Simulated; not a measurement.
# An Al vacancy in corundum Al2O3, 119 atoms, charge −3, part 3 of 4

PAW. The steps go on from the part before.

### 4 Elastic band between the two sites

in.yaml reads:

```yaml
crystal:
  lattice:
    - [9.547862, 0.000000, 0.000000]
    - [-4.773931, 8.268691, 0.000000]
    - [0.000000, 0.000000, 13.013576]
  atoms:
    - { symbol: Al, position: [0.333059, 0.165314, 0.184265] }
    - { symbol: Al, position: [0.332339, 0.666613, 0.184249] }
    - { symbol: Al, position: [0.833254, 0.166386, 0.190508] }
    - { symbol: Al, position: [0.834364, 0.667304, 0.184259] }
    # ... 4 atom lines left out here ...
    - { symbol: Al, position: [0.188608, 0.344318, 0.316333] }
    # ... 1 atom line left out here ...
    - { symbol: Al, position: [0.655350, 0.343889, 0.316328] }
    - { symbol: Al, position: [0.655754, 0.811048, 0.316340] }
    # ... 10 atom lines left out here ...
    - { symbol: Al, position: [0.499901, 0.499754, 0.164026] }
    # ... 27 atom lines left out here ...
    - { symbol: O, position: [0.662982, 0.501036, 0.239747] }
    # ... 7 atom lines left out here ...
    - { symbol: O, position: [0.498627, 0.661564, 0.239705] }
    - { symbol: O, position: [0.338096, 0.336650, 0.239735] }
    # ... 14 atom lines left out here ...
    - { symbol: O, position: [0.678423, 0.695487, 0.420720] }
    # ... 2 atom lines left out here ...
    - { symbol: O, position: [0.517155, 0.321146, 0.420693] }
    # ... 21 atom lines left out here ...
    - { symbol: O, position: [0.304201, 0.482557, 0.420708] }
    # ... 19 atom lines left out here ...
  symmetry: { detect: false }
kpoints:
  mp_grid: { grid: [1, 1, 1], shift: [0.25, 0.25, 0.25] }
hamiltonian:
  xc: pbesol
total_charge: -3
scf:
  occupations: { method: fermi_dirac, width: 0.01 }
neb:
  images: 5
  f_tol: 0.06
  max_iterations: 90
  relax_end_points: true
  final_atoms:
    - { symbol: Al, position: [0.333059, 0.165314, 0.184265] }
    - { symbol: Al, position: [0.332339, 0.666613, 0.184249] }
    - { symbol: Al, position: [0.833254, 0.166386, 0.190508] }
    - { symbol: Al, position: [0.834364, 0.667304, 0.184259] }
    # ... 4 atom lines left out here ...
    - { symbol: Al, position: [0.188608, 0.344318, 0.316333] }
    # ... 1 atom line left out here ...
    - { symbol: Al, position: [0.500000, 0.500000, 0.352060] }
    - { symbol: Al, position: [0.655754, 0.811048, 0.316340] }
    # ... 10 atom lines left out here ...
    - { symbol: Al, position: [0.499901, 0.499754, 0.164026] }
    # ... 27 atom lines left out here ...
    - { symbol: O, position: [0.662982, 0.501036, 0.239747] }
    # ... 7 atom lines left out here ...
    - { symbol: O, position: [0.498627, 0.661564, 0.239705] }
    - { symbol: O, position: [0.338096, 0.336650, 0.239735] }
    # ... 14 atom lines left out here ...
    - { symbol: O, position: [0.678423, 0.695487, 0.420720] }
    # ... 2 atom lines left out here ...
    - { symbol: O, position: [0.517155, 0.321146, 0.420693] }
    # ... 21 atom lines left out here ...
    - { symbol: O, position: [0.304201, 0.482557, 0.420708] }
    # ... 19 atom lines left out here ...
```

The run is started by

```bash
dft run in.yaml --threads 4 --pin off --max-ram 42750MiB --runs-dir r --events-out ev --progress --plain --backend cuda --devices 0, --max-vram 37GiB
```

Output:

```text
Pseudopotentials: kind: paw
Functional definition: PBEsol
  exchange = pbesol_x
  correlation = pbesol_c
parallel-image band execution: 3 concurrent image workers
NEB image 0
Crystal: 119 atoms, lattice volume = 1027.400 Å³
Basis set: ecut = 420 eV, 20023 PW (Γ), exchange–correlation on 128×128×180 points (8 copies of the dense FFT grid, shifted against one another)
Bands: 407, of which v1, the nominal top of the filled ones, is band 288 counted from 1 (287 counted from 0)
Symmetry: 1 space group operations
k-points: 1
Non-local potential: Al, projectors of the file, l = 0: 2, l = 1: 2, l = 2: 1
Non-local potential: O, projectors of the file, l = 0: 2, l = 1: 2, l = 2: 1
PAW form: soft (Blöchl's): semilocal exchange-correlation on the pseudo side does not see the compensation charge
PAW frozen core: Al, regenerated for the run's functional, and the local potential with it (the file was generated under x = pbe(κ = 0.804, μ = 0.2195149727645171), c = pbe(β = 0.06672455060314922))
PAW frozen core: O, regenerated for the run's functional, and the local potential with it (the file was generated under x = pbe(κ = 0.804, μ = 0.2195149727645171), c = pbe(β = 0.06672455060314922))
PAW one-centre angular grid: Al, 110 points (default); XC on 64 Gauss nodes
PAW one-centre angular grid: O, 110 points (default); XC on 64 Gauss nodes
Initial density: superposition of atomic densities (neutral atoms scaled as one to the charged cell's electrons: chi_scale 0, normalization atom), corrected by the library's trained network
Initial wavefunctions: pseudopotential atomic-orbital guess
Functional: x = pbesol(κ = 0.804, μ = 0.12345679012345678), c = pbesol(β = 0.046)
SCF iter   1: F=—  HF=-65187.374968 eV  |F-HF|=—  |Δ(HF+E_count)|=         —  Δρ=2.68e-2  dr2=5.77e0  ethr=1.77e-3  ⟨swp⟩=7.0  Hψ=1965  notcnv=0  defer=41
preconditioner: auto → Resta (q_TF=auto, 2.477 Å⁻¹)  ε∞=3.6  [insulator: Δε(μ)=6.309 eV  Ē_g=17.183 eV  σ=0.010 eV  W_gap=1.00  n_scr=262 (ndim 8)  ℏωp=27.8 eV  f_vac=0.001  D(μ)=0.00/eV (n_scr^D=0)  ε∞_Penn≈3.6]
SCF iter   2: F=—  HF=-65185.593569 eV  |F-HF|=—  |Δ(HF+E_count)|=    1.78e0  Δρ=3.19e-3  dr2=1.06e-1  ethr=1.00e-3  ⟨swp⟩=2.0  Hψ=659  notcnv=0  defer=115
SCF iter   3: F=—  HF=-65185.586900 eV  |F-HF|=—  |Δ(HF+E_count)|=   6.67e-3  Δρ=1.71e-3  dr2=3.60e-2  ethr=1.85e-5  ⟨swp⟩=3.0  Hψ=512  notcnv=0  defer=115
SCF iter   4: F=—  HF=-65185.583078 eV  |F-HF|=—  |Δ(HF+E_count)|=   3.82e-3  Δρ=3.68e-4  dr2=1.06e-3  ethr=6.26e-6  ⟨swp⟩=3.0  Hψ=468  notcnv=0  defer=115
SCF iter   5: F=—  HF=-65185.581754 eV  |F-HF|=—  |Δ(HF+E_count)|=   1.32e-3  Δρ=2.11e-4  dr2=3.78e-4  ethr=1.85e-7  ⟨swp⟩=3.0  Hψ=697  notcnv=0  defer=115
SCF iter   6: F=—  HF=-65185.581699 eV  |F-HF|=—  |Δ(HF+E_count)|=   5.50e-5  Δρ=3.40e-5  dr2=7.57e-6  ethr=6.56e-8  ⟨swp⟩=3.0  Hψ=515  notcnv=0  defer=115
SCF iter   7: F=—  HF=-65185.584857 eV  |F-HF|=—  |Δ(HF+E_count)|=   3.16e-3  Δρ=1.26e-5  dr2=1.59e-6  ethr=1.32e-9  ⟨swp⟩=3.0  Hψ=579  notcnv=0  defer=115
SCF iter   8: F=—  HF=-65185.584858 eV  |F-HF|=—  |Δ(HF+E_count)|=   5.07e-7  Δρ=8.06e-6  dr2=4.96e-7  ethr=2.76e-10  ⟨swp⟩=3.0  Hψ=578  notcnv=0  defer=115
SCF iter   9: F=-65185.584858 eV  HF=-65185.584858 eV  |F-HF|=3.90e-9  |Δ(HF+E_count)|=   4.47e-8  Δρ=1.53e-6  dr2=2.43e-8  ethr=1.74e-11  ⟨swp⟩=3.0  Hψ=1400  notcnv=0
SCF 1 converged in 9 iterations: F = -65185.584858 eV  dr2 = 2.43e-8
NSCF: frozen V_eff on 1 k-points
NEB image 6
SCF iter   1: F=—  HF=-65181.390779 eV  |F-HF|=—  |Δ(HF+E_count)|=         —  Δρ=2.73e-2  dr2=6.42e0  ethr=1.77e-3  ⟨swp⟩=7.0  Hψ=1979  notcnv=0  defer=40
preconditioner: auto → Resta (q_TF=auto, 2.477 Å⁻¹)  ε∞=3.7  [insulator: Δε(μ)=4.008 eV  Ē_g=17.044 eV  σ=0.010 eV  W_gap=1.00  n_scr=262 (ndim 8)  ℏωp=27.8 eV  f_vac=0.000  D(μ)=0.00/eV (n_scr^D=0)  ε∞_Penn≈3.7]
SCF iter   2: F=—  HF=-65179.435897 eV  |F-HF|=—  |Δ(HF+E_count)|=    1.95e0  Δρ=4.15e-3  dr2=2.44e-1  ethr=1.12e-3  ⟨swp⟩=2.0  Hψ=656  notcnv=0  defer=111
SCF iter   3: F=—  HF=-65179.393349 eV  |F-HF|=—  |Δ(HF+E_count)|=   4.25e-2  Δρ=2.14e-3  dr2=8.06e-2  ethr=4.23e-5  ⟨swp⟩=2.0  Hψ=499  notcnv=0  defer=111
SCF iter   4: F=—  HF=-65179.371867 eV  |F-HF|=—  |Δ(HF+E_count)|=   2.15e-2  Δρ=1.02e-3  dr2=7.73e-3  ethr=1.40e-5  ⟨swp⟩=4.0  Hψ=528  notcnv=0  defer=111
SCF iter   5: F=—  HF=-65179.369302 eV  |F-HF|=—  |Δ(HF+E_count)|=   2.56e-3  Δρ=2.78e-4  dr2=8.02e-4  ethr=1.34e-6  ⟨swp⟩=3.0  Hψ=701  notcnv=0  defer=112
SCF iter   6: F=—  HF=-65179.370113 eV  |F-HF|=—  |Δ(HF+E_count)|=   8.11e-4  Δρ=7.20e-5  dr2=4.03e-5  ethr=1.39e-7  ⟨swp⟩=2.0  Hψ=517  notcnv=0  defer=112
SCF iter   7: F=—  HF=-65179.372440 eV  |F-HF|=—  |Δ(HF+E_count)|=   2.33e-3  Δρ=3.60e-5  dr2=9.63e-6  ethr=7.00e-9  ⟨swp⟩=2.0  Hψ=582  notcnv=0  defer=112
SCF iter   8: F=—  HF=-65179.372440 eV  |F-HF|=—  |Δ(HF+E_count)|=   5.72e-7  Δρ=9.22e-6  dr2=7.62e-7  ethr=1.67e-9  ⟨swp⟩=2.0  Hψ=582  notcnv=0  defer=112
SCF iter   9: F=—  HF=-65179.372440 eV  |F-HF|=—  |Δ(HF+E_count)|=   4.27e-7  Δρ=4.91e-6  dr2=2.09e-7  ethr=1.74e-11  ⟨swp⟩=5.0  Hψ=1254  notcnv=0
NSCF: frozen V_eff on 1 k-points
NEB end point (image 0): max|allowed force component| = 6.503e-3 eV/Å (the criterion of neb.relax_end_points is 1.200e-2)
NEB end point (image 6): max|allowed force component| = 4.829e0 eV/Å (the criterion of neb.relax_end_points is 1.200e-2)
NEB image 0, for its relaxation
Initial density: handed on by an earlier stage of this run
Initial wavefunctions: those handed on with the density
[... from here the SCF cycle lines were not kept, up to the last twenty ...]
preconditioner: auto → Resta (q_TF=auto, 2.477 Å⁻¹)  ε∞=3.6  [insulator: Δε(μ)=6.070 eV  Ē_g=17.337 eV  σ=0.010 eV  W_gap=1.00  n_scr=262 (ndim 8)  ℏωp=27.8 eV  f_vac=0.001  D(μ)=0.00/eV (n_scr^D=0)  ε∞_Penn≈3.6]
NEB image 0
NSCF: frozen V_eff on 1 k-points
NEB end point (image 0): relaxed in 3 SCF iterations, 0.000000 eV lower, largest move of an atom 0.000 Å; not tested for a saddle point
NEB image 6, for its relaxation
preconditioner: auto → Resta (q_TF=auto, 2.477 Å⁻¹)  ε∞=3.6  [insulator: Δε(μ)=3.394 eV  Ē_g=17.185 eV  σ=0.010 eV  W_gap=1.00  n_scr=262 (ndim 8)  ℏωp=27.8 eV  f_vac=0.000  D(μ)=0.00/eV (n_scr^D=0)  ε∞_Penn≈3.6]
NEB image 6, for its relaxation
preconditioner: auto → Resta (q_TF=auto, 2.477 Å⁻¹)  ε∞=3.6  [insulator: Δε(μ)=5.042 eV  Ē_g=17.291 eV  σ=0.010 eV  W_gap=1.00  n_scr=262 (ndim 8)  ℏωp=27.8 eV  f_vac=0.001  D(μ)=0.00/eV (n_scr^D=0)  ε∞_Penn≈3.6]
NEB image 6, for its relaxation
preconditioner: auto → Resta (q_TF=auto, 2.477 Å⁻¹)  ε∞=3.6  [insulator: Δε(μ)=6.038 eV  Ē_g=17.341 eV  σ=0.010 eV  W_gap=1.00  n_scr=262 (ndim 8)  ℏωp=27.8 eV  f_vac=0.001  D(μ)=0.00/eV (n_scr^D=0)  ε∞_Penn≈3.6]
NEB image 6, for its relaxation
preconditioner: auto → Resta (q_TF=auto, 2.477 Å⁻¹)  ε∞=3.6  [insulator: Δε(μ)=6.065 eV  Ē_g=17.338 eV  σ=0.010 eV  W_gap=1.00  n_scr=262 (ndim 8)  ℏωp=27.8 eV  f_vac=0.001  D(μ)=0.00/eV (n_scr^D=0)  ε∞_Penn≈3.6]
NEB image 6, for its relaxation
preconditioner: auto → Resta (q_TF=auto, 2.477 Å⁻¹)  ε∞=3.6  [insulator: Δε(μ)=6.068 eV  Ē_g=17.338 eV  σ=0.010 eV  W_gap=1.00  n_scr=262 (ndim 8)  ℏωp=27.8 eV  f_vac=0.001  D(μ)=0.00/eV (n_scr^D=0)  ε∞_Penn≈3.6]
NEB image 6
preconditioner: auto → Resta (q_TF=auto, 2.477 Å⁻¹)  ε∞=3.6  [insulator: Δε(μ)=6.071 eV  Ē_g=17.337 eV  σ=0.010 eV  W_gap=1.00  n_scr=262 (ndim 8)  ℏωp=27.8 eV  f_vac=0.001  D(μ)=0.00/eV (n_scr^D=0)  ε∞_Penn≈3.6]
NSCF: frozen V_eff on 1 k-points
NEB end point (image 6): relaxed in 33 SCF iterations, 6.212447 eV lower, largest move of an atom 0.213 Å; not tested for a saddle point
NEB image 1
preconditioner: auto → Resta (q_TF=auto, 2.477 Å⁻¹)  ε∞=3.6  [insulator: Δε(μ)=6.286 eV  Ē_g=17.175 eV  σ=0.010 eV  W_gap=1.00  n_scr=262 (ndim 8)  ℏωp=27.8 eV  f_vac=0.001  D(μ)=0.00/eV (n_scr^D=0)  ε∞_Penn≈3.6]
NEB image 2
preconditioner: auto → Resta (q_TF=auto, 2.477 Å⁻¹)  ε∞=3.6  [insulator: Δε(μ)=6.114 eV  Ē_g=17.161 eV  σ=0.010 eV  W_gap=1.00  n_scr=262 (ndim 8)  ℏωp=27.8 eV  f_vac=0.000  D(μ)=0.00/eV (n_scr^D=0)  ε∞_Penn≈3.6]
NEB image 3
preconditioner: auto → Resta (q_TF=auto, 2.477 Å⁻¹)  ε∞=3.6  [insulator: Δε(μ)=5.897 eV  Ē_g=17.153 eV  σ=0.010 eV  W_gap=1.00  n_scr=262 (ndim 8)  ℏωp=27.8 eV  f_vac=0.000  D(μ)=0.00/eV (n_scr^D=0)  ε∞_Penn≈3.6]
NEB image 4
NEB image 5
preconditioner: auto → Resta (q_TF=auto, 2.477 Å⁻¹)  ε∞=3.6  [insulator: Δε(μ)=6.286 eV  Ē_g=17.174 eV  σ=0.010 eV  W_gap=1.00  n_scr=262 (ndim 8)  ℏωp=27.8 eV  f_vac=0.001  D(μ)=0.00/eV (n_scr^D=0)  ε∞_Penn≈3.6]
NEB iter   1: max|band force component| = 1.258e1 eV/Å  barrier→ = 5.6352 eV  barrier← = 5.6353 eV  Δτ_max = 0.0974 Å  (70 SCF iters)
[... from here on, the SCF cycles and remarks between the steps are left out ...]
NEB iter   2: max|band force component| = 5.604e0 eV/Å  barrier→ = 2.9383 eV  barrier← = 2.9383 eV  Δτ_max = 0.0963 Å  (41 SCF iters)
NEB iter   3: max|band force component| = 1.898e0 eV/Å  barrier→ = 1.8866 eV  barrier← = 1.8867 eV  Δτ_max = 0.0616 Å  (40 SCF iters)
NEB iter   4: max|band force component| = 4.546e-1 eV/Å  barrier→ = 1.6721 eV  barrier← = 1.6722 eV  CI = image 3  Δτ_max = 0.0258 Å  (35 SCF iters)
NEB iter   5: max|band force component| = 2.334e-1 eV/Å  barrier→ = 1.6425 eV  barrier← = 1.6425 eV  CI = image 3  Δτ_max = 0.0199 Å  (33 SCF iters)
NEB iter   6: max|band force component| = 1.708e-1 eV/Å  barrier→ = 1.6380 eV  barrier← = 1.6380 eV  CI = image 3  Δτ_max = 0.0218 Å  (30 SCF iters)
NEB iter   7: max|band force component| = 9.534e-2 eV/Å  barrier→ = 1.6367 eV  barrier← = 1.6367 eV  CI = image 3  Δτ_max = 0.0163 Å  (27 SCF iters)
NEB iter   8: max|band force component| = 6.932e-2 eV/Å  barrier→ = 1.6365 eV  barrier← = 1.6365 eV  CI = image 3  Δτ_max = 0.0128 Å  (26 SCF iters)
NEB iter   9: max|band force component| = 1.465e-1 eV/Å  barrier→ = 1.6364 eV  barrier← = 1.6365 eV  CI = image 3  Δτ_max = 0.0064 Å  (26 SCF iters)
NEB iter  10: max|band force component| = 1.690e-1 eV/Å  barrier→ = 1.6364 eV  barrier← = 1.6365 eV  CI = image 3  Δτ_max = 0.0032 Å  (26 SCF iters)
NEB iter  11: max|band force component| = 1.337e-2 eV/Å  barrier→ = 1.6364 eV  barrier← = 1.6365 eV  CI = image 3  CI's point: of higher order  Δτ_max = 0.2000 Å  (218 SCF iters)
NEB iter  12: max|band force component| = 5.216e-1 eV/Å  barrier→ = 1.6391 eV  barrier← = 1.6391 eV  CI = image 3  Δτ_max = 0.0696 Å  (35 SCF iters)
NEB iter  13: max|band force component| = 3.895e-1 eV/Å  barrier→ = 1.6435 eV  barrier← = 1.6435 eV  CI = image 3  Δτ_max = 0.0263 Å  (32 SCF iters)
NEB iter  14: max|band force component| = 1.199e-1 eV/Å  barrier→ = 1.6312 eV  barrier← = 1.6312 eV  CI = image 3  Δτ_max = 0.0142 Å  (31 SCF iters)
NEB iter  15: max|band force component| = 1.102e-1 eV/Å  barrier→ = 1.6289 eV  barrier← = 1.6290 eV  CI = image 3  Δτ_max = 0.0171 Å  (29 SCF iters)
NEB iter  16: max|band force component| = 1.100e-1 eV/Å  barrier→ = 1.6284 eV  barrier← = 1.6284 eV  CI = image 3  Δτ_max = 0.0466 Å  (26 SCF iters)
NEB iter  17: max|band force component| = 1.504e-1 eV/Å  barrier→ = 1.6282 eV  barrier← = 1.6282 eV  CI = image 3  Δτ_max = 0.0233 Å  (27 SCF iters)
NEB iter  18: max|band force component| = 8.904e-2 eV/Å  barrier→ = 1.6279 eV  barrier← = 1.6279 eV  CI = image 3  Δτ_max = 0.0233 Å  (25 SCF iters)
NEB iter  19: max|band force component| = 7.172e-2 eV/Å  barrier→ = 1.6276 eV  barrier← = 1.6277 eV  CI = image 3  Δτ_max = 0.0157 Å  (25 SCF iters)
NEB iter  20: max|band force component| = 7.178e-2 eV/Å  barrier→ = 1.6273 eV  barrier← = 1.6273 eV  CI = image 3  Δτ_max = 0.0062 Å  (25 SCF iters)
NEB iter  21: max|band force component| = 4.179e-2 eV/Å  barrier→ = 1.6269 eV  barrier← = 1.6269 eV  CI = image 3  Δτ_max = 0.0065 Å  (23 SCF iters)
NEB iter  22: max|band force component| = 4.960e-2 eV/Å  barrier→ = 1.6266 eV  barrier← = 1.6266 eV  CI = image 3  CI's point: of a kind that is not told: the force calls were inconclusive, a negative curvature could not be distinguished from the path's own, the only one lies far off the path, or fixed occupations may fill a level only in part  Δτ_max = 0.0000 Å  (502 SCF iters)
SCF converged after 5 iterations
Free energy (F): -65183.958306 eV
Harris-Foulkes:  -65183.958306 eV  (|F-HF|=5.01e-8)
Internal energy: -65183.958306 eV  (E = F + TS)
E sigma→0 (E₀):  -65183.958306 eV
Fermi energy:    11.250333 eV
--- Per-component energies (eV) ---
  E_band       = 617.230295
  E_kinetic    = 14164.561541
  E_local      = -24078.030583  (includes V_loc(G=0)·N_el)
  E_nonlocal   = 3923.518071
  E_hartree    = 8863.244578
  E_xc         = -7258.251580
  E_vxc        = -8317.266577  (∫ρ·V_xc dr)
  E_paw        = -32395.324053  (= ΣΔE_a)
  E_vpaw       = -2802.222029  (= ΣTr[D̂ρ^β])
  E_aug_tail   = 0.182159  (compensation charges beyond the density's cutoff)
  E_ewald      = -28407.298703
  E_core_change = 3.440264  (= ΣΔE_core)
  E_smearing   = -0.000000  (= −TS)
  E_closure    = 0.000000  (closes the sum)
  E_deformation_potential = -55.018635  (in the stress; not in F)
  Σ components = -65183.958306   (vs F -65183.958306, Δ=0.00e0)
--- Forces (eV/Å), atoms counted from 1 ---
  atom   1  Al     0.00402775     0.00207831     0.00370627
  atom   2  Al    -0.00220512    -0.00038570    -0.00105754
[... 1 atom left out ...]
  atom   4  Al     0.00933728     0.00664818     0.00033146
[... 4 atoms left out ...]
  atom   9  Al     0.00658595    -0.00065282     0.00128854
[... 1 atom left out ...]
  atom  11  Al     0.02444615    -0.00017625     0.05405436
  atom  12  Al    -0.00236301     0.00011346    -0.00063397
[... 5 atoms left out ...]
  atom  18  Al     0.00745658     0.00008831    -0.00207671
[... 4 atoms left out ...]
  atom  23  Al    -0.00134274    -0.00180433    -0.00235309
[... 27 atoms left out ...]
  atom  51  O     -0.02253530    -0.01087407    -0.01517047
[... 7 atoms left out ...]
  atom  59  O      0.00319317     0.00044114     0.00294289
  atom  60  O     -0.00216839    -0.00173918    -0.00864899
[... 14 atoms left out ...]
  atom  75  O     -0.00181736    -0.00279861    -0.00588416
[... 2 atoms left out ...]
  atom  78  O      0.00088283     0.01099193    -0.03404563
[... 21 atoms left out ...]
  atom 100  O     -0.00310561     0.00593052     0.00237649
[... 19 atoms left out ...]
  max |Σ_I F_I| component: 5.59e-5 eV/Å
--- Band table (eV) ---
  k-point 0: bands = [... 276 lower levels ..., "7.1916", "7.2490", "7.2838", "7.3226", "7.3547", "7.4798", "7.5516", "7.7048", "7.7863", "7.8299", "7.9023", "8.1241", "14.3765", "14.9091", "15.1650", "15.2459", "15.5802", "15.7805", "15.9440", "16.1576", "16.3592", "16.4472", "16.4843", "16.5304", ... 107 higher levels ...]
--- NEB band (7 images, 22 band iterations, 1352 SCF iterations, 36 more in tests of the images' electronic states and relaxations of end points) ---
  forward barrier  = 1.626551 eV
  backward barrier = 1.626581 eV
  lagrangian_above_aufbau_ev (what the smearing adds, to first order; not taken off the barriers): saddle image -0.000000 eV, end points -0.000000 and -0.000000 eV
  climbing image's point = of a kind that is not told: the force calls were inconclusive, a negative curvature could not be distinguished from the path's own, the only one lies far off the path, or fixed occupations may fill a level only in part (lowest curvatures found: -5.82 and 0.30 eV/Å²)
  energies are F+E_penalty+E_count in eV, relative to image 0
  image     s (Å)  Δ vs image 0  max|band force component| (eV/Å)
      0    0.0000      0.000000                                 —
      1    0.4800      0.312113                          5.784e-3
      2    0.9598      1.052381                          3.009e-2
  *   3    1.4386      1.626551                          4.960e-2
      4    2.0373      1.081727                          3.733e-2
      5    2.6362      0.521002                          1.290e-2
      6    3.2347     -0.000029                                 —
  climbing-image geometry (image 3):
  cell:  # Å, volume = 1027.4000 Å³
    - [9.547862, 0.0, 0.0]
    - [-4.773931, 8.268691, 0.0]
    - [0.0, 0.0, 13.013576]
  atoms:
    - { symbol: Al, position: [0.338609741902766, 0.16826424338389198, 0.18667144072156952] }
    - { symbol: Al, position: [0.3350551729792821, 0.6718822314060494, 0.18457415385678452] }
[... 6 atoms left out ...]
    - { symbol: Al, position: [0.1908587246861571, 0.34727344778204633, 0.3152977227962095] }
[... 2 atoms left out ...]
    - { symbol: Al, position: [0.6575527599222851, 0.8167865443763425, 0.3137091796469006] }
[... 10 atoms left out ...]
    - { symbol: Al, position: [0.5026490921599386, 0.5087261404578537, 0.15284985243267094] }
[... 27 atoms left out ...]
    - { symbol: O, position: [0.6692689516705862, 0.5179411149436575, 0.22680116967916047] }
[... 7 atoms left out ...]
    - { symbol: O, position: [0.5029433030787204, 0.6657333970406691, 0.2364256346747274] }
    - { symbol: O, position: [0.35912286576254826, 0.34671163335208327, 0.24834896741423043] }
[... 14 atoms left out ...]
    - { symbol: O, position: [0.6725021521563879, 0.678764714640817, 0.41431578689381604] }
[... 2 atoms left out ...]
    - { symbol: O, position: [0.4983721451945653, 0.3155509636310304, 0.4379142878273951] }
[... 21 atoms left out ...]
    - { symbol: O, position: [0.3038117763615967, 0.47987946369829365, 0.42172353800441204] }
[... 19 atoms left out; the next input holds them all, rounded ...]
```

Run time: 2.3 min. Hardware: 1 × NVIDIA H100 80GB HBM3 with 4 threads of AMD EPYC 7R13, shared host; peak host memory 2.1 GiB.

Images of the final band:

```
image  path (Å)  energy (eV)  Al11: x      y  z (Å)
    0      0.00        0.000    4.615  2.844  4.117
    1      0.48        0.312    4.361  2.965  4.169
    2      0.96        1.052    4.037  3.170  4.256
    3      1.44        1.627    3.800  3.510  4.410
    4      2.04        1.082    3.492  3.916  4.601
    5      2.64        0.521    2.961  3.955  4.538
    6      3.23        0.000    2.548  4.042  4.554
```

At the highest image the nearest atoms to Al11 are O51 at 1.65 Å, O78 at 1.67 Å, O102 at 1.90 Å, O75 at 2.40 Å, O60 at 2.43 Å.

The barrier read from these images is 1.63 eV, at the single k point (¼, ¼, ¼) in a cell of 119 atoms; the order of the top was left open.

[end of part 3 of 4]
